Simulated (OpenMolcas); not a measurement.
# Cm⁴⁺ with 6 ligands (fluoride): CASSCF levels and susceptibility, part 2 of 2

Which state of Cm⁴⁺ lies lowest among these ligands, how large is the field, and what χT follows?

OpenMolcas 26.06; ANO-RCC-VDZP, DKH2, active space 6 electrons in 7 orbitals (5f), orbitals: highest spin of each parity. Surroundings: 6 ligands (fluoride) in trigonal prism coordination (D3h) at 2.16 Å, a polar angle of 52.0° against the regular 49.1°. A charge of +0.333 e stands 2.4 Å behind each ligand. Ligand basis ANO-RCC-VDZP. The steps go on from the part before.

### 7 RASSI: spin-orbit coupling between the states

The input, a.inp:

```
&RASSI
NrOfJobIphs=3 7 87 76
1 2 3 4 5 6 7
1 2 3 4 5 6 7 8 9 10 11 12 13 14 15 16 17 18 19 20 21 22 23 24 25 26 27
28 29 30 31 32 33 34 35 36 37 38 39 40 41 42 43 44 45 46 47 48 49 50 51
52 53 54 55 56 57 58 59 60 61 62 63 64 65 66 67 68 69 70 71 72 73 74 75
76 77 78 79 80 81 82 83 84 85 86 87
1 2 3 4 5 6 7 8 9 10 11 12 13 14 15 16 17 18 19 20 21 22 23 24 25 26 27
28 29 30 31 32 33 34 35 36 37 38 39 40 41 42 43 44 45 46 47 48 49 50 51
52 53 54 55 56 57 58 59 60 61 62 63 64 65 66 67 68 69 70 71 72 73 74 75
76
IphNames
JOB001
JOB002
JOB003
EJob
SpinOrbit
DIPRint=1.0
SOCoupling=1000.0
Subsets=2
Property=9
'ANGMOM' 1 'ANGMOM' 2 'ANGMOM' 3 'MLTPL  1' 1 'MLTPL  1' 2 'MLTPL  1' 3
'AMFI' 1 'AMFI' 2 'AMFI' 3
SOProperty=3
'ANGMOM' 1 'ANGMOM' 2 'ANGMOM' 3
```

What it wrote:

```text
SPIN-FREE ENERGIES:
  (Shifted by EMIN (a.u.) =     -31789.3743724536)

 SF State       Relative EMIN(au)   Rel lowest level(eV)    D:o, cm**(-1)

     1             0.0000000000        0.0000000000              0.0000
     2             0.0000000061        0.0000001648              0.0013
     3             0.0024307254        0.0661434066            533.4826
     4             0.0032139883        0.0874570778            705.3889
     5             0.0032139913        0.0874571591            705.3896
     6             0.0091901620        0.2500770471           2017.0074
     7             0.0098765693        0.2687551417           2167.6564
     8             0.0901810430        2.4539511924          19792.4512
     9             0.0923172414        2.5120801140          20261.2925
    10             0.0923172422        2.5120801354          20261.2927
    11             0.0932142859        2.5364899368          20458.1710
    12             0.0932142871        2.5364899707          20458.1713
    13             0.0978343630        2.6622086405          21472.1608
    14             0.0978343630        2.6622086405          21472.1608
    15             0.1000747335        2.7231722276          21963.8653
    16             0.1004488029        2.7333511745          22045.9640
    17             0.1004488040        2.7333512022          22045.9642
    18             0.1014243806        2.7598979959          22260.0785
    19             0.1014243854        2.7598981256          22260.0796
    20             0.1028801135        2.7995105060          22579.5750
    21             0.1032675463        2.8100530885          22664.6067
    22             0.1045935646        2.8461358858          22955.6340
    23             0.1045935646        2.8461358858          22955.6340
    24             0.1046738330        2.8483201003          22973.2509
    25             0.1046738330        2.8483201003          22973.2509
    26             0.1058995060        2.8816723614          23242.2550
    27             0.1061423517        2.8882805303          23295.5535
    28             0.1061423517        2.8882805303          23295.5535
    29             0.1063014388        2.8926095110          23330.4691
    30             0.1063717942        2.8945239785          23345.9103
    31             0.1063782233        2.8946989220          23347.3213
    32             0.1067083288        2.9036815508          23419.7711
    33             0.1067083301        2.9036815859          23419.7714
    34             0.1088767617        2.9626876166          23895.6871
    35             0.1088767627        2.9626876442          23895.6874
    36             0.1105385396        3.0079068961          24260.4052
    37             0.1109349394        3.0186934829          24347.4049
    38             0.1109349394        3.0186934829          24347.4049
    39             0.1205805272        3.2811632985          26464.3667
    40             0.1205805272        3.2811632985          26464.3667
Eigenvalues of complex Hamiltonian:
   -----------------------------------
  (Shifted by EMIN (a.u.) =     -31789.3743724536)

 SO State       Relative EMIN(au)   Rel lowest level(eV)    D:o, cm**(-1)

     1            -0.0673668900        0.0000000000              0.0000
     2            -0.0564504780        0.2970507027           2395.8755
     3            -0.0564504772        0.2970507254           2395.8757
     4            -0.0532451665        0.3842716720           3099.3601
     5            -0.0413232438        0.7086837148           5715.9196
     6            -0.0413232426        0.7086837487           5715.9199
     7            -0.0400797914        0.7425197799           5988.8259
     8            -0.0400797901        0.7425198134           5988.8262
     9            -0.0372763462        0.8188054079           6604.1110
    10            -0.0278569872        1.0751192244           8671.4213
    11            -0.0277665096        1.0775812454           8691.2789
    12            -0.0270242248        1.0977798455           8854.1916
    13            -0.0270242228        1.0977798976           8854.1920
    14            -0.0267518195        1.1051923711           8913.9776
    15            -0.0267518181        1.1051924077           8913.9779
    16            -0.0246813650        1.1615323064           9368.3899
    17            -0.0177800991        1.3493253179          10883.0426
    18            -0.0177386767        1.3504524805          10892.1338
    19            -0.0177386766        1.3504524819          10892.1338
    20            -0.0157485699        1.4046060451          11328.9118
    21            -0.0156497097        1.4072961690          11350.6091
    22            -0.0153606374        1.4151622259          11414.0531
    23            -0.0153606362        1.4151622579          11414.0534
    24            -0.0142098040        1.4464779969          11666.6318
    25            -0.0142098025        1.4464780388          11666.6322
    26            -0.0092459789        1.5815505602          12756.0655
    27            -0.0092459787        1.5815505647          12756.0656
    28            -0.0087556334        1.5948935411          12863.6839
    29            -0.0084226086        1.6039556065          12936.7744
    30            -0.0084226064        1.6039556659          12936.7749
    31            -0.0068590859        1.6465012265          13279.9280
    32            -0.0068590831        1.6465013048          13279.9286
    33            -0.0053471146        1.6876440631          13611.7673
    34            -0.0050418175        1.6959516198          13678.7723
    35            -0.0049660914        1.6980122327          13695.3923
    36            -0.0049660913        1.6980122356          13695.3923
    37            -0.0016124336        1.7892699098          14431.4351
    38            -0.0016124336        1.7892699107          14431.4351
    39            -0.0015286462        1.7915498820          14449.8243
    40            -0.0013419176        1.7966310249          14490.8065
    41            -0.0013419170        1.7966310405          14490.8066
Weights of the five most important spin-orbit-free states for each spin-orbit state.

 SO State  Total energy (au)           Spin-free states, spin, and weights
 -------------------------------------------------------------------------------------------------------
    1        -0.067367       3 3.0  0.1014    4 3.0  0.0905    5 3.0  0.0905    1 3.0  0.0887    2 3.0  0.0887
    2        -0.056450       5 3.0  0.2113    3 3.0  0.1673   11 2.0  0.1041    2 3.0  0.1023    1 3.0  0.1022
    3        -0.056450       4 3.0  0.2113    3 3.0  0.1673   12 2.0  0.1041    1 3.0  0.1023    2 3.0  0.1022
    4        -0.053245       6 3.0  0.1674    7 3.0  0.1633    1 3.0  0.1398    2 3.0  0.1398   10 2.0  0.1084
    5        -0.041323       3 3.0  0.2278    1 3.0  0.1947    4 3.0  0.1783    5 3.0  0.1780    8 2.0  0.0472
    6        -0.041323       3 3.0  0.2278    2 3.0  0.1947    5 3.0  0.1783    4 3.0  0.1780    8 2.0  0.0472
    7        -0.040080       2 3.0  0.2626    1 3.0  0.2619    4 3.0  0.1036    6 3.0  0.0706    7 3.0  0.0683
    8        -0.040080       1 3.0  0.2626    2 3.0  0.2619    5 3.0  0.1036    6 3.0  0.0706    7 3.0  0.0683
    9        -0.037276       6 3.0  0.2298    7 3.0  0.2223    3 3.0  0.1856    5 3.0  0.0809    4 3.0  0.0809
   10        -0.027857       1 3.0  0.1769    2 3.0  0.1769    3 3.0  0.1658    4 3.0  0.1494    5 3.0  0.1494
   11        -0.027767       1 3.0  0.1768    2 3.0  0.1768    3 3.0  0.1692    4 3.0  0.1508    5 3.0  0.1508
   12        -0.027024       1 3.0  0.2705    5 3.0  0.1811    4 3.0  0.1787    3 3.0  0.1155    6 3.0  0.0775
```

These steps: 3.9 min of run time, 1 thread of Arm Neoverse V1, shared host.

States without spin-orbit coupling:

```csv
state,degeneracy,E (cm-1),free-ion L (%)
7E,2,0,F (100)
7A2,1,533,F (100)
7E,2,705,F (100)
7A1,1,2017,F (100)
7A2,1,2168,F (100)
5A1,1,19792,D (99)
5E,2,20261,D (99)
5E,2,20458,D (98)
5E,2,21472,L (100)
5A1,1,21964,L (91)
5E,2,22046,L (88)
5E,2,22260,L (90)
5A1,1,22580,L (98)
5A2,1,22665,L (98)
5E,2,22956,L (100)
5E,2,22973,L (97)
5A1,1,23242,G (95)
5E,2,23296,L (99)
5A2,1,23330,G (95)
5A2,1,23346,L (99)
5A1,1,23347,L (99)
5E,2,23420,G (91)
5E,2,23896,G (89)
5A1,1,24260,G (90)
```

With spin-orbit coupling:

| E (cm-1) | Degeneracy | Label | 2S+1 | J | abs mJ (%) | g |
| --- | --- | --- | --- | --- | --- | --- |
| 0.0 | 1 | A1 | 7 | 0.12 | 0 (100) |  |
| 2396 | 2 | E | 7 | 1.03 | 1 (100) | 0.00 0.00 3.32 |
| 3099 | 1 | A2 | 7 | 1.07 | 0 (100) |  |
| 5716 | 2 | E | 7 | 2.02 | 2 (100) | 0.00 0.00 6.34 |
| 5989 | 2 | E | 7 | 2.07 | 1 (100) | 0.00 0.00 3.62 |
| 6604 | 1 | A1 | 7 | 2.04 | 0 (100) |  |
| 8671 | 1 | A2 | 7 | 3.04 | 3 (100) |  |
| 8691 | 1 | A1 | 7 | 3.04 | 3 (100) |  |
| 8854 | 2 | E | 7 | 3.08 | 2 (100) | 0.00 0.00 6.40 |
| 8914 | 2 | E | 7 | 3.11 | 1 (100) | 0.00 0.00 3.83 |
| 9368 | 1 | A2 | 7 | 2.98 | 0 (100) |  |
| 10883 | 1 | A1 | 7 | 3.96 | 0 (100) |  |
| 10892 | 2 | E | 7 | 4.09 | 4 (100) | 0.00 0.00 12.01 |
| 11329 | 1 | A2 | 7 | 4.13 | 3 (100) |  |
| 11351 | 1 | A1 | 7 | 4.15 | 3 (100) |  |
| 11414 | 2 | E | 7 | 3.90 | 1 (100) | 0.00 0.00 1.55 |
| 11667 | 2 | E | 7 | 4.10 | 2 (100) | 0.00 0.00 6.40 |
| 12756 | 2 | E | 7 | 5.19 | 5 (100) | 0.00 0.00 15.16 |
| 12864 | 1 | A2 | 7 | 4.98 | 0 (100) |  |
| 12937 | 2 | E | 7 | 4.96 | 1 (100) | 0.00 0.00 2.30 |
| 13280 | 2 | E | 7 | 4.87 | 2 (99) | 0.00 0.00 4.44 |
| 13612 | 1 | A2 | 7 | 5.01 | 3 (100) |  |
| 13679 | 1 | A1 | 7 | 5.04 | 3 (100) |  |
| 13695 | 2 | E | 7 | 5.15 | 4 (99) | 0.00 0.00 12.34 |

The table of states holds 24 of 109 computed; the rest, higher up, is left out. Labels of spin-orbit levels are those of the rotation subgroup (D3 for D3h). Principal g values are given for doublets only; a zero marks a field direction without first-order Zeeman splitting.

Powder χT (cm³ K/mol): 0.00 at 2 K, 0.00 at 5 K, 0.01 at 10 K, 0.01 at 20 K, 0.03 at 50 K, 0.07 at 100 K, 0.10 at 150 K, 0.13 at 200 K, 0.17 at 250 K, 0.20 at 300 K.

The orbitals of the open shell are 97 to 99 % metal; the Mulliken charge of the metal is +2.76 e.

### 8 Results

This closing draws on all 2 parts.

```
                                            quantity                           value
                                              method                          CASSCF
                              spin-free ground state  7E, 2-fold in its orbital part
first state of the same spin within the active space                 7A2 at 533 cm⁻¹
                                        lowest level                       1-fold A1
                                          next level                     2395.9 cm⁻¹
                                         χT at 300 K                  0.20 cm³ K/mol
                           effective moment at 300 K                         1.26 μB
```

**Reading.** The spin-free ground state (7E) comes to 100 % from free-ion F terms and keeps the highest spin of the shell. The quintets, triplets, singlets rest on orbitals optimised for another spin in at least one step, which raises them against the optimised states. Not all states of the active space went into the spin-orbit step. High states of lower spin are left out of the spin-orbit mixing, so the order of close 5f levels may be wrong. Spin-orbit splittings of 6p shells come out too small at this level. 
